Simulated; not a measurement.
# LaH3: the cost of one run

Computed with an electronic-structure code (DFT PBE, scalar-relativistic, plane waves, PAW, unless a step names another level, unless a step's input says otherwise).

## Step 1: Starting point

Symmetry: Fm-3m, No. 225, cubic system. Conventional cell: a = 5.569 Å, b = 5.569 Å, c = 5.569 Å, α = 90.00°, β = 90.00°, γ = 90.00°. Around La (site symmetry m-3m) lie 8 H at 2.41 Å. H (site symmetry -43m) has 4 La at 2.41 Å and 4 H at 2.41 Å in its first shell of neighbours. H (site symmetry m-3m) has 8 H at 2.41 Å in its first shell of neighbours.

As a file:

```
La H
1.0
     0.00000    2.78471    2.78471
     2.78471    0.00000    2.78471
     2.78471    2.78471    0.00000
La H
1 3
Direct
  0.00000 0.00000 0.00000
  0.25000 0.25000 0.25000
  0.50000 0.50000 0.50000
  0.75000 0.75000 0.75000
```

It came out lowest among 17 distinct ends of the trial cells. At a tolerance of 0.05 Å it has space group Fm-3m (No. 225).

## Step 2: Relaxing to 0.001 eV/Å, on the response runs' mesh and smearing

File input.yaml:

```yaml
crystal:
  lattice:
    - [0.0, 2.7847143232, 2.7847143232]
    - [2.7847143232, 0.0, 2.7847143232]
    - [2.7847143232, 2.7847143232, 0.0]
  atoms:
    - { symbol: La, position: [0.0, 0.0, 0.0] }
    - { symbol: H, position: [0.25, 0.25, 0.25] }
    - { symbol: H, position: [0.5, 0.5, 0.5] }
    - { symbol: H, position: [0.75, 0.75, 0.75] }
basis:
  ecutwfc: 420
kpoints:
  mp_grid: { grid: [12, 12, 12] }
hamiltonian:
  xc: pbe
scf:
  occupations: { method: gaussian, width: 0.1 }
output:
  forces: true
  stress: true
  eigenvalues: true
relax:
  adjacent_minimum: "off"
  f_tol: 0.001
  max_steps: 60
  cell: { stress_tol: 0.01 }
```

The run is started by

```console
$ dft run input.yaml --threads 3 --pin off --max-ram 7680MiB --backend cpu --events-out ev --progress --plain --runs-dir out
```

What time and memory should one allow on 3 threads of Intel Xeon 6975P-C (Granite Rapids), shared host?

About 2.1 s, with a peak of 0.4 GiB.
